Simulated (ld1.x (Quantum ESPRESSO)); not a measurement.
# A PAW potential for Mg, from input to tests, part 2 of 2

Do these settings give a usable potential? It is generated, then checked for transferability, scattering, ghosts and hardness.

ld1.x (Quantum ESPRESSO) 7.5; PBE, scalar-relativistic. Step numbers count through all parts.

## 3. Transferability test

Mg.test.in reads:

```
 &input
   title='Mg', zed=12., rel=1, dft='PBE', iswitch=2,
   config='[Ne] 3s0 3p0 3d-2'
 /
 &test
   file_pseudo='Mg.UPF', nconf=8,
   configts(1)='2s2 2p6 3s0 3p0',
   configts(2)='2s2 2p6 3s2 3p0',
   configts(3)='2s2 2p6 3s1 3p0',
   configts(4)='2s2 2p6 3s1.5 3p0',
   configts(5)='2s2 2p6 3s0 3p2',
   configts(6)='2s1 2p6 3s2 3p0',
   configts(7)='2s2 2p6 3s1 3p1',
   configts(8)='2s2 2p5 3s2 3p0'
 /
```

Started as:

```bash
$ ld1.x < Mg.test.in > Mg.test.out
```

Mg.test.out, the pseudopotential blocks:

```text
     ---------------------- Testing the pseudopotential ----------------------

     Mg
     scalar relativistic calculation

     atomic number is 12.00   valence charge is 10.00
     dft =SLA  PW   PBX  PBC   lsd =0 sic =0 latt =0  beta=0.20 tr2=1.0E-14
     mesh =1129 r(mesh) = 100.99726 xmin = -7.00 dx = 0.01250

     n l     nl             e AE (Ry)        e PS (Ry)    De AE-PS (Ry)
     1 0     2S   1( 2.00)       -7.34754       -7.34753       -0.00000
     2 1     2P   1( 6.00)       -4.90276       -4.90277        0.00001
     2 0     3S   1( 0.00)       -1.34541       -1.34540       -0.00001
     3 1     3P   1( 0.00)       -0.94730       -0.94728       -0.00001

     eps = 9.0E-18  iter =  4

     Etot =    -398.871176 Ry,    -199.435588 Ha,   -5426.918820 eV
     Etotps =  -139.601445 Ry,     -69.800723 Ha,   -1899.374425 eV

     Ekin =     129.302339 Ry,      64.651169 Ha,    1759.247940 eV
     Encl =    -322.683601 Ry,    -161.341801 Ha,   -4390.334058 eV
     Ehrt =      85.686926 Ry,      42.843463 Ha,    1165.830024 eV
     Ecxc =     -31.907109 Ry,     -15.953554 Ha,    -434.118331 eV

     ---------------------- End of pseudopotential test ----------------------

     ---------------------- Testing the pseudopotential ----------------------

     Mg
     scalar relativistic calculation

     atomic number is 12.00   valence charge is 10.00
     dft =SLA  PW   PBX  PBC   lsd =0 sic =0 latt =0  beta=0.20 tr2=1.0E-14
     mesh =1129 r(mesh) = 100.99726 xmin = -7.00 dx = 0.01250

     n l     nl             e AE (Ry)        e PS (Ry)    De AE-PS (Ry)
     1 0     2S   1( 2.00)       -5.86852       -5.86839       -0.00014
     2 1     2P   1( 6.00)       -3.42605       -3.42590       -0.00015
     2 0     3S   1( 2.00)       -0.34584       -0.34583       -0.00002
     3 1     3P   1( 0.00)       -0.09776       -0.09775       -0.00000

     eps = 4.6E-15  iter = 11

     Etot =    -400.560618 Ry,    -200.280309 Ha,   -5449.904849 eV
     Etotps =  -141.290887 Ry,     -70.645443 Ha,   -1922.360445 eV
     dEtot_ae =      -1.689442 Ry
     dEtot_ps =      -1.689441 Ry,   Delta E=      -0.000001 Ry

     Ekin =     130.981247 Ry,      65.490624 Ha,    1782.090655 eV
     Encl =    -338.313405 Ry,    -169.156703 Ha,   -4602.988368 eV
     Ehrt =      98.717244 Ry,      49.358622 Ha,    1343.116531 eV
     Ecxc =     -32.675973 Ry,     -16.337987 Ha,    -444.579264 eV

     ---------------------- End of pseudopotential test ----------------------

     ---------------------- Testing the pseudopotential ----------------------

     Mg
     scalar relativistic calculation

     atomic number is 12.00   valence charge is 10.00
     dft =SLA  PW   PBX  PBC   lsd =0 sic =0 latt =0  beta=0.20 tr2=1.0E-14
     mesh =1129 r(mesh) = 100.99726 xmin = -7.00 dx = 0.01250

     n l     nl             e AE (Ry)        e PS (Ry)    De AE-PS (Ry)
     1 0     2S   1( 2.00)       -6.53511       -6.53502       -0.00009
     2 1     2P   1( 6.00)       -4.09209       -4.09201       -0.00009
     2 0     3S   1( 1.00)       -0.83627       -0.83625       -0.00002
     3 1     3P   1( 0.00)       -0.51801       -0.51800       -0.00001

     eps = 4.7E-15  iter =  9

     Etot =    -399.975562 Ry,    -199.987781 Ha,   -5441.944747 eV
     Etotps =  -140.705837 Ry,     -70.352919 Ha,   -1914.400442 eV
     dEtot_ae =      -1.104385 Ry
     dEtot_ps =      -1.104392 Ry,   Delta E=       0.000007 Ry

     Ekin =     130.413096 Ry,      65.206548 Ha,    1774.360562 eV
     Encl =    -331.367439 Ry,    -165.683719 Ha,   -4508.483680 eV
     Ehrt =      92.545765 Ry,      46.272883 Ha,    1259.149281 eV
     Ecxc =     -32.297260 Ry,     -16.148630 Ha,    -439.426605 eV

     ---------------------- End of pseudopotential test ----------------------

     ---------------------- Testing the pseudopotential ----------------------

     Mg
     scalar relativistic calculation

     atomic number is 12.00   valence charge is 10.00
     dft =SLA  PW   PBX  PBC   lsd =0 sic =0 latt =0  beta=0.20 tr2=1.0E-14
     mesh =1129 r(mesh) = 100.99726 xmin = -7.00 dx = 0.01250

     n l     nl             e AE (Ry)        e PS (Ry)    De AE-PS (Ry)
     1 0     2S   1( 2.00)       -6.18174       -6.18162       -0.00012
     2 1     2P   1( 6.00)       -3.73906       -3.73893       -0.00012
     2 0     3S   1( 1.50)       -0.58208       -0.58206       -0.00002
     3 1     3P   1( 0.00)       -0.29702       -0.29702       -0.00001

     eps = 8.2E-15  iter = 10

     Etot =    -400.329531 Ry,    -200.164766 Ha,   -5446.760749 eV
     Etotps =  -141.059805 Ry,     -70.529902 Ha,   -1919.216413 eV
     dEtot_ae =      -1.458355 Ry
     dEtot_ps =      -1.458359 Ry,   Delta E=       0.000004 Ry

     Ekin =     130.760163 Ry,      65.380082 Ha,    1779.082652 eV
     Encl =    -335.072708 Ry,    -167.536354 Ha,   -4558.896444 eV
     Ehrt =      95.745475 Ry,      47.872738 Ha,    1302.683552 eV
     Ecxc =     -32.492734 Ry,     -16.246367 Ha,    -442.086173 eV

     ---------------------- End of pseudopotential test ----------------------

     ---------------------- Testing the pseudopotential ----------------------

     Mg
     scalar relativistic calculation

     atomic number is 12.00   valence charge is 10.00
     dft =SLA  PW   PBX  PBC   lsd =0 sic =0 latt =0  beta=0.20 tr2=1.0E-14
     mesh =1129 r(mesh) = 100.99726 xmin = -7.00 dx = 0.01250

     n l     nl             e AE (Ry)        e PS (Ry)    De AE-PS (Ry)
     1 0     2S   1( 2.00)       -6.15736       -6.15732       -0.00004
     2 1     2P   1( 6.00)       -3.71288       -3.71282       -0.00005
     2 0     3S   1( 0.00)       -0.47341       -0.47340       -0.00001
     3 1     3P   1( 2.00)       -0.19565       -0.19564       -0.00000

     eps = 5.1E-15  iter = 14

     Etot =    -400.032668 Ry,    -200.016334 Ha,   -5442.721724 eV
     Etotps =  -140.762948 Ry,     -70.381474 Ha,   -1915.177467 eV
     dEtot_ae =      -1.161492 Ry
     dEtot_ps =      -1.161502 Ry,   Delta E=       0.000010 Ry

     Ekin =     130.434372 Ry,      65.217186 Ha,    1774.650034 eV
     Encl =    -334.844747 Ry,    -167.422373 Ha,   -4555.794871 eV
     Ehrt =      96.141955 Ry,      48.070978 Ha,    1308.077938 eV
     Ecxc =     -32.494527 Ry,     -16.247264 Ha,    -442.110569 eV

     ---------------------- End of pseudopotential test ----------------------

     ---------------------- Testing the pseudopotential ----------------------

     Mg
     scalar relativistic calculation

     atomic number is 12.00   valence charge is 10.00
     dft =SLA  PW   PBX  PBC   lsd =0 sic =0 latt =0  beta=0.20 tr2=1.0E-14
     mesh =1129 r(mesh) = 100.99726 xmin = -7.00 dx = 0.01250

     n l     nl             e AE (Ry)        e PS (Ry)    De AE-PS (Ry)
     1 0     2S   1( 1.00)       -7.61916       -7.62075        0.00159
     2 1     2P   1( 6.00)       -5.19258       -5.19455        0.00196
     2 0     3S   1( 2.00)       -1.04357       -1.04363        0.00006
     3 1     3P   1( 0.00)       -0.65925       -0.65939        0.00014

     eps = 7.5E-15  iter = 14

     Etot =    -393.837640 Ry,    -196.918820 Ha,   -5358.434074 eV
     Etotps =  -134.567004 Ry,     -67.283502 Ha,   -1830.877360 eV
     dEtot_ae =       5.033536 Ry
     dEtot_ps =       5.034441 Ry,   Delta E=      -0.000905 Ry

     Ekin =     123.853266 Ry,      61.926633 Ha,    1685.109531 eV
     Encl =    -311.124140 Ry,    -155.562070 Ha,   -4233.059566 eV
     Ehrt =      83.594079 Ry,      41.797039 Ha,    1137.355386 eV
     Ecxc =     -30.890209 Ry,     -15.445105 Ha,    -420.282711 eV

     ---------------------- End of pseudopotential test ----------------------

     ---------------------- Testing the pseudopotential ----------------------

     Mg
     scalar relativistic calculation

     atomic number is 12.00   valence charge is 10.00
     dft =SLA  PW   PBX  PBC   lsd =0 sic =0 latt =0  beta=0.20 tr2=1.0E-14
     mesh =1129 r(mesh) = 100.99726 xmin = -7.00 dx = 0.01250

     n l     nl             e AE (Ry)        e PS (Ry)    De AE-PS (Ry)
     1 0     2S   1( 2.00)       -6.02101       -6.02092       -0.00009
     2 1     2P   1( 6.00)       -3.57762       -3.57752       -0.00010
     2 0     3S   1( 1.00)       -0.41683       -0.41682       -0.00001
     3 1     3P   1( 1.00)       -0.15220       -0.15219       -0.00000

     eps = 5.7E-15  iter = 13

     Etot =    -400.304013 Ry,    -200.152006 Ha,   -5446.413551 eV
     Etotps =  -141.034289 Ry,     -70.517145 Ha,   -1918.869258 eV
     dEtot_ae =      -1.432836 Ry
     dEtot_ps =      -1.432844 Ry,   Delta E=       0.000008 Ry

     Ekin =     130.717808 Ry,      65.358904 Ha,    1778.506379 eV
     Encl =    -336.519676 Ry,    -168.259838 Ha,   -4578.583445 eV
     Ehrt =      97.339276 Ry,      48.669638 Ha,    1324.368319 eV
     Ecxc =     -32.571697 Ry,     -16.285848 Ha,    -443.160510 eV

     ---------------------- End of pseudopotential test ----------------------

     ---------------------- Testing the pseudopotential ----------------------

     Mg
     scalar relativistic calculation

     atomic number is 12.00   valence charge is 10.00
     dft =SLA  PW   PBX  PBC   lsd =0 sic =0 latt =0  beta=0.20 tr2=1.0E-14
     mesh =1129 r(mesh) = 100.99726 xmin = -7.00 dx = 0.01250

     n l     nl             e AE (Ry)        e PS (Ry)    De AE-PS (Ry)
     1 0     2S   1( 2.00)       -7.64802       -7.64994        0.00192
     2 1     2P   1( 5.00)       -5.23439       -5.23671        0.00232
     2 0     3S   1( 2.00)       -1.04395       -1.04402        0.00007
     3 1     3P   1( 0.00)       -0.66056       -0.66072        0.00015

     eps = 9.4E-15  iter = 13

     Etot =    -396.257874 Ry,    -198.128937 Ha,   -5391.363029 eV
     Etotps =  -136.986777 Ry,     -68.493388 Ha,   -1863.800048 eV
     dEtot_ae =       2.613302 Ry
     dEtot_ps =       2.614668 Ry,   Delta E=      -0.001366 Ry

     Ekin =     126.476430 Ry,      63.238215 Ha,    1720.799497 eV
     Encl =    -315.776745 Ry,    -157.888372 Ha,   -4296.361485 eV
     Ehrt =      83.317650 Ry,      41.658825 Ha,    1133.594380 eV
     Ecxc =     -31.004113 Ry,     -15.502056 Ha,    -421.832440 eV

     ---------------------- End of pseudopotential test ----------------------
```

The tests as a table, with energies relative to 2s2 2p6 3s0 3p0.

| valence configuration | charge | ΔE all-electron (eV) | error AE − PS (meV) |
| --- | --- | --- | --- |
| 2s2 2p6 3s2 3p0 | 0 | -22.986 | 0.0 |
| 2s2 2p6 3s1 3p0 | +1 | -15.026 | +0.1 |
| 2s2 2p6 3s1.5 3p0 | +0.5 | -19.842 | +0.1 |
| 2s2 2p6 3s0 3p2 | 0 | -15.803 | +0.1 |
| 2s1 2p6 3s2 3p0 | +1 | 68.485 | -12 |
| 2s2 2p6 3s1 3p1 | 0 | -19.495 | +0.1 |
| 2s2 2p5 3s2 3p0 | +1 | 35.556 | -19 |

## 4. Scattering by logarithmic derivatives

Taken from the files of the generation run. The phase is arctan(r·u′/u) with u = r·R, unwrapped, with energies in Ry. A pole is an energy at which the radial function vanishes at the test radius. The pseudo phase is shifted by a multiple of π to meet the all-electron one at the reference energy. Levels narrower than the energy grid can be missing from the poles. Left out: s, where the overlap operator is not positive , so their phases aren't trusted. The last column is the largest difference on the grid between −1 and +1 Ry.

```tsv
channel	radius (bohr)	reference (Ry)	poles AE	poles PS	window around the reference with phases within 0.05 rad (Ry)	largest difference near zero (rad)
p	1.25	-0.95	-3.80	-3.80	the whole range	0.000
d	1.25	0.30	none	none	the whole range	0.000
```

Phases (rad) along the scan:

| E (Ry) | p AE | p PS | d AE | d PS |
| --- | --- | --- | --- | --- |
| -9.00 | 1.204 | 1.203 | 1.310 | 1.310 |
| -8.52 | 1.177 | 1.177 | 1.303 | 1.303 |
| -8.04 | 1.142 | 1.142 | 1.296 | 1.296 |
| -7.56 | 1.094 | 1.094 | 1.288 | 1.288 |
| -7.08 | 1.022 | 1.022 | 1.280 | 1.280 |
| -6.60 | 0.903 | 0.903 | 1.271 | 1.271 |
| -6.12 | 0.666 | 0.665 | 1.261 | 1.261 |
| -5.64 | 0.102 | 0.102 | 1.250 | 1.250 |
| -5.16 | -0.780 | -0.780 | 1.238 | 1.238 |
| -4.68 | -1.264 | -1.264 | 1.225 | 1.225 |
| -4.20 | -1.474 | -1.474 | 1.210 | 1.210 |
| -3.72 | -1.586 | -1.586 | 1.194 | 1.194 |
| -3.24 | -1.658 | -1.658 | 1.175 | 1.175 |
| -2.76 | -1.710 | -1.710 | 1.153 | 1.153 |
| -2.28 | -1.752 | -1.752 | 1.128 | 1.128 |
| -1.80 | -1.789 | -1.789 | 1.099 | 1.099 |
| -1.32 | -1.823 | -1.823 | 1.065 | 1.065 |
| -0.84 | -1.857 | -1.857 | 1.024 | 1.024 |
| -0.36 | -1.891 | -1.891 | 0.974 | 0.974 |
| 0.12 | -1.928 | -1.928 | 0.911 | 0.911 |
| 0.60 | -1.968 | -1.968 | 0.832 | 0.832 |
| 1.08 | -2.014 | -2.014 | 0.730 | 0.730 |
| 1.56 | -2.067 | -2.068 | 0.596 | 0.596 |
| 2.04 | -2.132 | -2.132 | 0.419 | 0.419 |
| 2.52 | -2.211 | -2.213 | 0.192 | 0.192 |
| 3.00 | -2.312 | -2.314 | -0.077 | -0.078 |
| 3.48 | -2.442 | -2.446 | -0.359 | -0.359 |
| 3.96 | -2.612 | -2.619 | -0.612 | -0.613 |
| 4.44 | -2.830 | -2.840 | -0.817 | -0.818 |
| 4.92 | -3.091 | -3.106 | -0.975 | -0.976 |

## 5. Cutoff and ghost test in a Bessel basis

A separate test, outside the generator: the pseudo-atom's Hamiltonian at the reference potential is diagonalised in spherical Bessel functions j_l(qr) that vanish at 20 bohr, with q² up to the cutoff.

No cutoffs are read. The overlap operator is not positive in s (lowest eigenvalue -0.023), so the test is not defined there. The ghost test is not conclusive.

## 6. Results

This closing draws on all 2 parts.

| quantity | value |
| --- | --- |
| cutoffs | not determined |
| bound ghosts | not determined |
| largest test error (AE − PS) | -19 meV, for 2s2 2p5 3s2 3p0 |
| largest phase difference near zero energy, channels read | 0.000 rad |
| lowest eigenvalue of the overlap (Bessel basis) | -0.023 (s) |
| density cutoff estimated by the generator | 431 Ry |

What this shows: The overlap operator is not positive definite in s, so a plane-wave run would break down once the basis is large enough. The worst unpolarised test, 2s2 2p5 3s2 3p0, is off by 19 meV on 35.6 eV; by total energies transferability rates as good. No cutoffs are read. Ghosts could not be judged. Near zero energy the phases of the channels with partial waves that could be evaluated agree within 0.001 rad. These are tests on the free atom; a crystal test is still owed.

Time and hardware: the run behind this took 1.7 s on one thread of Arm Neoverse V1. The machine was shared with other jobs, which can slow a run.
